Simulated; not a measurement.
# YSnSbC2: a trial structure relaxed, part 4 of 4

Where does this trial cell of YSnSbC2 go when cell and atoms are let free?

DFT PBE, scalar-relativistic, plane waves, PAW.

**7. Changing settings: ecutwfc 40.4 Ry, dr2_threshold 1.0e-05**

input.yaml reads:

```yaml
crystal:
  lattice:
    - [4.3515094887, 0.0, 0.0]
    - [0.0, 4.3515094887, 0.0]
    - [0.0, 0.0, 5.8739709122]
  atoms:
    - { symbol: "Y", position: [0.5, 0.5, 0.5] }
    - { symbol: Sn, position: [0.0, 0.0, 0.0] }
    - { symbol: Sb, position: [0.0, 0.0, 0.5] }
    - { symbol: C, position: [0.5, 0.0, 0.0] }
    - { symbol: C, position: [0.0, 0.5, 0.0] }
basis:
  ecutwfc: "40.4 Ry"
kpoints:
  mp_grid: { grid: [10, 10, 6] }
hamiltonian:
  xc: pbe
scf:
  occupations: { method: gaussian, width: 0.1 }
  convergence: { dr2_threshold: 1.0e-05 }
output:
  forces: true
  eigenvalues: true
  stress: true
```

Run with:

```
$ dft run input.yaml --threads 1 --pin off --max-ram 2048MiB --backend cpu --events-out ev --progress --plain --runs-dir out
```

What it wrote:

```text
Warning: scf.convergence.dr2_threshold = 1e-5 eV is looser than this run's default, which is 1e-7 eV or tighter. The error in the forces grows as the threshold's square root, so leave the key out unless less accurate forces are enough
Warning: output.stress: scf.convergence.dr2_threshold = 1e-5 eV is looser than the 5e-10 eV advised for a printed stress (1e-10 eV for each atom of the cell: 5). What an SCF threshold leaves in a stress goes as its square root, and in the free energy as the threshold itself, and one threshold admits the most on a small cell: of the crystals measured, under no hybrid functional and no lock of the moments, on runs that ended without the residual-converged pass, on stresses that held no estimate of that error, the worst erred by over 100 MPa in a component at 1e-7 eV an atom and by under 5 at 1e-10. Set scf.convergence.dr2_threshold to 5e-10 eV or tighter. The threshold is an SCF's pass mark: one that does not reach it within its budget of iterations ends unconverged, or closes short of it on a stop that the run arms, and scf.convergence.dr2_threshold's page says what that costs each kind of run
Warning: RAYON_NUM_THREADS=1 ignored (pool sized by the plan → 1); use --threads N
Engine: dft, aarch64-unknown-linux-gnu
Pseudopotentials: kind: paw
Pseudopotential: Y, paw, valence charge 11, recommended cutoff 420 eV (normal), Y.paw
Pseudopotential: Sn, paw, valence charge 14, recommended cutoff 420 eV (normal), Sn.paw
Pseudopotential: Sb, paw, valence charge 15, recommended cutoff 420 eV (normal), Sb.paw
Pseudopotential: C, paw, valence charge 4, recommended cutoff 420 eV (normal), C.paw
Functional definition: PBE
  parameter kappa = 0.804
  parameter beta = 0.06672455060314922
  exchange = pbe_x(kappa = kappa, mu = beta*pi^2/3)
  correlation = pbe_c(beta = beta)
Crystal: 5 atoms, lattice volume = 111.227 Å³
Basis set: ecut = 549.6700021689576 eV, 3243 PW (Γ), exchange–correlation on 72×72×90 points (8 copies of the dense FFT grid, shifted against one another)
Bands: 29, of which v1, the nominal top of the filled ones, is band 24 counted from 1 (23 counted from 0)
Symmetry: 16 space group operations
Space group: P4/mmm (ITA 123), of the structure as read, at distance tolerance 4.8e-5 Å
k-points: 84 of 600
Non-local potential: Y, projectors of the file, l = 0: 3, l = 1: 2, l = 2: 2, l = 3: 1
Non-local potential: Sn, projectors of the file, l = 0: 2, l = 1: 2, l = 2: 2, l = 3: 2
Non-local potential: Sb, projectors of the file, l = 0: 2, l = 1: 2, l = 2: 2, l = 3: 2
Non-local potential: C, projectors of the file, l = 0: 2, l = 1: 2, l = 2: 1
PAW form: soft (Blöchl's): semilocal exchange-correlation on the pseudo side does not see the compensation charge
PAW one-centre angular grid: Y, 590 points (default); XC on 64 Gauss nodes
PAW one-centre angular grid: Sn, 590 points (default); XC on 64 Gauss nodes
PAW one-centre angular grid: Sb, 590 points (default); XC on 64 Gauss nodes
PAW one-centre angular grid: C, 110 points (default); XC on 64 Gauss nodes
Initial density: superposition of atomic densities (neutral atoms: chi_scale 0, normalization atom), corrected by the library's trained network
Initial wavefunctions: pseudopotential atomic-orbital guess
Functional: x = pbe(κ = 0.804, μ = 0.2195149727645171), c = pbe(β = 0.06672455060314922)
SCF iter   1: F=—  HF=-16851.442091 eV  |F-HF|=—  |Δ(HF+E_count)|=         —  Δρ=7.61e-3  dr2=4.35e-2  ethr=1.77e-3  ⟨swp⟩=6.0  Hψ=10602  notcnv=0
preconditioner: auto → Kerker (q_TF=auto, 2.372 Å⁻¹)  [metal: Δε(μ)=0.007 eV  Ē_g=6.204 eV  σ=0.100 eV  W_gap=0.04  n_scr=28 (ndim 8)  ℏωp=15.7 eV  f_vac=0.000  D(μ)=3.62/eV (n_scr^D=28)]
SCF iter   2: F=—  HF=-16851.438144 eV  |F-HF|=—  |Δ(HF+E_count)|=   3.95e-3  Δρ=4.01e-3  dr2=1.37e-2  ethr=9.07e-5  ⟨swp⟩=1.5  Hψ=3197  notcnv=0
SCF iter   3: F=—  HF=-16851.436597 eV  |F-HF|=—  |Δ(HF+E_count)|=   1.55e-3  Δρ=5.04e-4  dr2=3.26e-4  ethr=2.86e-5  ⟨swp⟩=2.0  Hψ=3122  notcnv=0  defer=2
SCF iter   4: F=—  HF=-16851.436668 eV  |F-HF|=—  |Δ(HF+E_count)|=   7.02e-5  Δρ=1.49e-4  dr2=5.04e-5  ethr=6.79e-7  ⟨swp⟩=2.5  Hψ=3514  notcnv=0  defer=2
iter 5 did not close the SCF: its close was put off for the readings that it lacked (scf_convergence_deferred on its scf_iter line)
SCF iter   5: F=-16851.436666 eV  HF=-16851.436668 eV  |F-HF|=2.08e-6  |Δ(HF+E_count)|=   5.40e-8  Δρ=4.04e-5  dr2=5.52e-6  ethr=1.05e-7  ⟨swp⟩=2.3  Hψ=3615  notcnv=0  defer=2
SCF iter   6: F=-16851.436667 eV  HF=-16851.436668 eV  |F-HF|=9.44e-8  |Δ(HF+E_count)|=   3.98e-8  Δρ=1.72e-5  dr2=8.42e-7  ethr=1.15e-8  ⟨swp⟩=5.5  Hψ=10436  notcnv=0
SCF 1 converged in 6 iterations: F = -16851.436667 eV  dr2 = 8.42e-7
SCF converged after 6 iterations
Free energy (F): -16851.436667 eV
Harris-Foulkes:  -16851.436668 eV  (|F-HF|=9.44e-8)
Internal energy: -16851.417749 eV  (E = F + TS)
E sigma→0 (E₀):  -16851.427208 eV
Entropy (-TS):   -0.018918 eV (-3.784 meV/atom)
Fermi energy:    8.764540 eV
--- Per-component energies (eV) ---
  E_band       = -398.242952
  E_kinetic    = 857.476971
  E_local      = -3601.693915  (includes V_loc(G=0)·N_el)
  E_nonlocal   = 438.299413
  E_hartree    = 1666.263778
  E_xc         = -783.309681
  E_vxc        = -501.499011  (∫ρ·V_xc dr)
  E_paw        = -11739.480139  (= ΣΔE_a)
  E_vpaw       = -923.340017  (= ΣTr[D̂ρ^β])
  E_aug_tail   = 0.000004  (compensation charges beyond the density's cutoff)
  E_ewald      = -3688.974179
  E_smearing   = -0.018918  (= −TS)
  E_closure    = 0.000000  (closes the sum)
  Σ components = -16851.436667   (vs F -16851.436667, Δ=0.00e0)
--- Forces (eV/Å), atoms counted from 1 ---
  atom   1  Y     -0.00000000    -0.00000000     0.00000000
  atom   2  Sn     0.00000000    -0.00000000     0.00000000
  atom   3  Sb    -0.00000000     0.00000000     0.00000000
  atom   4  C      0.00000000     0.00000000     0.00000000
  atom   5  C      0.00000000     0.00000000     0.00000000
  max |Σ_I F_I| component: 3.16e-30 eV/Å
--- Stress (GPa, compression-positive) ---
       -0.009092       0.000000       0.000000
        0.000000      -0.009092       0.000000
        0.000000       0.000000      -0.002406
  P = ⅓ Tr σ = -0.0069 GPa (-0.069 kbar)
--- Band table (eV; the first three rows and the last of 84) ---
  k-point 0: bands = ["-34.8024", "-19.7429", "-19.6661", "-19.6661", "-19.5878", "-19.5542", "-14.8178", "-14.6937", "-14.6937", "-12.6347", "-12.5631", "-12.4582", "-12.4582", "-12.3081", "-3.6020", "-0.1796", "1.0945", "3.9163", "4.4988", "4.4988", "8.0796", "8.7611", "8.7611", "8.8161", "8.8484", "9.4178", "9.4178", "9.8760", "10.4381"]
  k-point 1: bands = ["-34.8024", "-19.7420", "-19.6661", "-19.6661", "-19.5878", "-19.5542", "-14.8181", "-14.6937", "-14.6937", "-12.6358", "-12.5631", "-12.4584", "-12.4584", "-12.3081", "-3.5421", "-0.4334", "1.0981", "4.3394", "4.5147", "4.5147", "8.0036", "8.2847", "8.6623", "8.6623", "9.3586", "9.3586", "9.4599", "9.5580", "10.4405"]
  k-point 2: bands = ["-34.8024", "-19.7403", "-19.6659", "-19.6659", "-19.5878", "-19.5542", "-14.8187", "-14.6937", "-14.6937", "-12.6382", "-12.5631", "-12.4590", "-12.4590", "-12.3081", "-3.4039", "-0.8896", "1.1053", "4.5474", "4.5474", "5.3021", "7.4143", "7.9196", "8.4820", "8.4820", "9.2761", "9.2761", "9.7485", "9.9976", "10.4454"]
  k-point 83: bands = ["-34.7993", "-19.7382", "-19.6668", "-19.6668", "-19.5865", "-19.5473", "-14.8111", "-14.7349", "-14.7349", "-12.6207", "-12.5124", "-12.4674", "-12.4674", "-12.3250", "-1.0428", "-1.0428", "-0.4148", "-0.1571", "5.9157", "5.9157", "6.2955", "8.9359", "9.4427", "9.4427", "9.7454", "10.0977", "10.0977", "10.3965", "10.5338"]
```

Run time: 20 s. Hardware: 1 thread of Arm Neoverse V2, shared host; peak memory 0.6 GiB.

| run | ending | energy change | pressure (GPa) | gap (eV) | force (eV/Å) | cycles | time |
| --- | --- | --- | --- | --- | --- | --- | --- |
| step 6 | converged | 0 | 0.0 | 0.00 | 0.00 | - | 62 s |
| variant | converged | -1.9 meV/atom | 0.0 | 0.00 | 0.00 | 6 | 20 s |

Changing the cutoff and convergence setting moves the energy by -1.9 meV/atom. More plane waves (549.67 against 420 eV) lower the energy, so the reference carries about that much basis error.

**8. Outcome**

What follows sums up all 4 parts. Changes of volume or cell count from the first structure of part 1.

| quantity | value |
| --- | --- |
| symmetry at the end (tolerance 0.05 Å) | space group P4/mmm (No. 123) |
| conventional cell | a = 4.352 Å, b = 4.352 Å, c = 5.874 Å, α = 90.00°, β = 90.00°, γ = 90.00° |
| volume | 22.25 Å³/atom |
| energy over the elements, grey Sn | +1.57 eV/atom |
| gap on the mesh | none (metal) |

The space group P4/mmm (No. 123) is kept, and the volume per atom shrinks by 1.3 % from the first guess. With a positive formation energy it can't be a ground state. No finished test with a distortion of lower symmetry is shown, so the end may be a saddle point. Spin-orbit coupling is left out for Sb.
